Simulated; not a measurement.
# CaMg2Ge2: a trial structure relaxed

Aim: relax CaMg2Ge2 from this start, Nb2CS2 type (P-3m1, No. 164), and see where it ends.

Computed with an electronic-structure code (DFT PBE, scalar-relativistic, plane waves, PAW, unless a step's input says otherwise).

1 further run of the same task is left out (it didn't finish).

## 1. Starting point

The structure is trigonal, space group P-3m1 (No. 164). The conventional cell has a = 3.546 Å, b = 3.546 Å, c = 9.271 Å, α = 90.00°, β = 90.00°, γ = 120.00°. Around Ca (site symmetry -3m) lie 6 Mg at 2.43 Å. Mg (site symmetry 3m) has 3 Ca at 2.43 Å and 3 Ge at 2.71 Å in its first shell of neighbours. Ge (site symmetry 3m) has 3 Mg at 2.71 Å in its first shell of neighbours.

Structure file:

```cif
data_structure
_symmetry_space_group_name_H-M 'P-3m1'
_symmetry_Int_Tables_number 164
_cell_length_a 3.5460
_cell_length_b 3.5460
_cell_length_c 9.2711
_cell_angle_alpha 90.000
_cell_angle_beta 90.000
_cell_angle_gamma 120.000
_cell_volume 100.95
loop_
_atom_site_label
_atom_site_type_symbol
_atom_site_symmetry_multiplicity
_atom_site_Wyckoff_symbol
_atom_site_fract_x
_atom_site_fract_y
_atom_site_fract_z
_atom_site_occupancy
Ca1 Ca 1 a 0.00000 0.00000 0.00000 1
Mg1 Mg 2 d 0.33333 0.66667 0.14100 1
Ge1 Ge 2 d 0.33333 0.66667 0.66700 1
```

## 2. Quick check of gap, pressure and forces

The input, input.yaml:

```yaml
crystal:
  lattice:
    - [3.5459508537, 0.0, 0.0]
    - [-1.7729754269, 3.0708835199, 0.0]
    - [0.0, 0.0, 9.2711012798]
  atoms:
    - { symbol: Ca, position: [0.0, 0.0, 0.0] }
    - { symbol: Mg, position: [0.3333333333, 0.6666666667, 0.141] }
    - { symbol: Mg, position: [0.6666666667, 0.3333333333, 0.859] }
    - { symbol: Ge, position: [0.3333333333, 0.6666666667, 0.667] }
    - { symbol: Ge, position: [0.6666666667, 0.3333333333, 0.333] }
basis:
  ecutwfc: 420
kpoints:
  mp_grid: { grid: [6, 6, 2] }
hamiltonian:
  xc: pbe
scf:
  occupations: { method: gaussian, width: 0.1 }
  lower_state_search: "off"
output:
  forces: true
  stress: true
  eigenvalues: true
```

The run is started by

```console
$ dft run input.yaml --threads 1 --pin off --max-ram 2560MiB --backend cpu --events-out ev --progress --plain --runs-dir out
```

Output (excerpt; [...] marks lines left out):

```text
Warning: RAYON_NUM_THREADS=1 ignored (pool sized by the plan → 1); use --threads N
[...]
Pseudopotentials: kind: paw
Pseudopotential: Ca, paw, valence charge 10, recommended cutoff 420 eV (normal), Ca.paw
Pseudopotential: Mg, paw, valence charge 10, recommended cutoff 420 eV (normal), Mg.paw
Pseudopotential: Ge, paw, valence charge 14, recommended cutoff 420 eV (normal), Ge.paw
Functional definition: PBE
[...]
Crystal: 5 atoms, lattice volume = 100.955 Å³
Basis set: ecut = 420 eV, 1969 PW (Γ), exchange–correlation on 48×48×128 points (8 copies of the dense FFT grid, shifted against one another)
Bands: 35, of which v1, the nominal top of the filled ones, is band 29 counted from 1 (28 counted from 0)
[...]
SCF converged after 8 iterations
Free energy (F): -14247.380063 eV
[...]
E sigma→0 (E₀):  -14247.373724 eV
Entropy (-TS):   -0.012678 eV (-2.536 meV/atom)
Fermi energy:    8.733141 eV
[...]
--- Forces (eV/Å), atoms counted from 1 ---
  atom   1  Ca     0.00000000     0.00000000     0.00000000
  atom   2  Mg     0.00000000     0.00000000     3.71091868
  atom   3  Mg    -0.00000000    -0.00000000    -3.71091868
  atom   4  Ge    -0.00000000    -0.00000000    -0.33332822
  atom   5  Ge     0.00000000     0.00000000     0.33332822
[...]
--- Stress (GPa, compression-positive) ---
       21.848491       0.000000       0.000000
        0.000000      21.848491       0.000000
        0.000000       0.000000      16.382068
  P = ⅓ Tr σ = 20.0264 GPa (200.264 kbar)
--- Band table (eV; the first three rows and the last of 14) ---
[...]
```

It took 3.1 s on 1 thread of Arm Neoverse V1, shared host; peak memory 0.35 GiB.

Read-out: pressure 20.0 GPa, largest force 3.71 eV/Å, gap on this mesh none (metal). With stress or forces this large, a rough relaxation on a coarse mesh goes ahead of the careful one.

(Continued in part 2 of 3.)
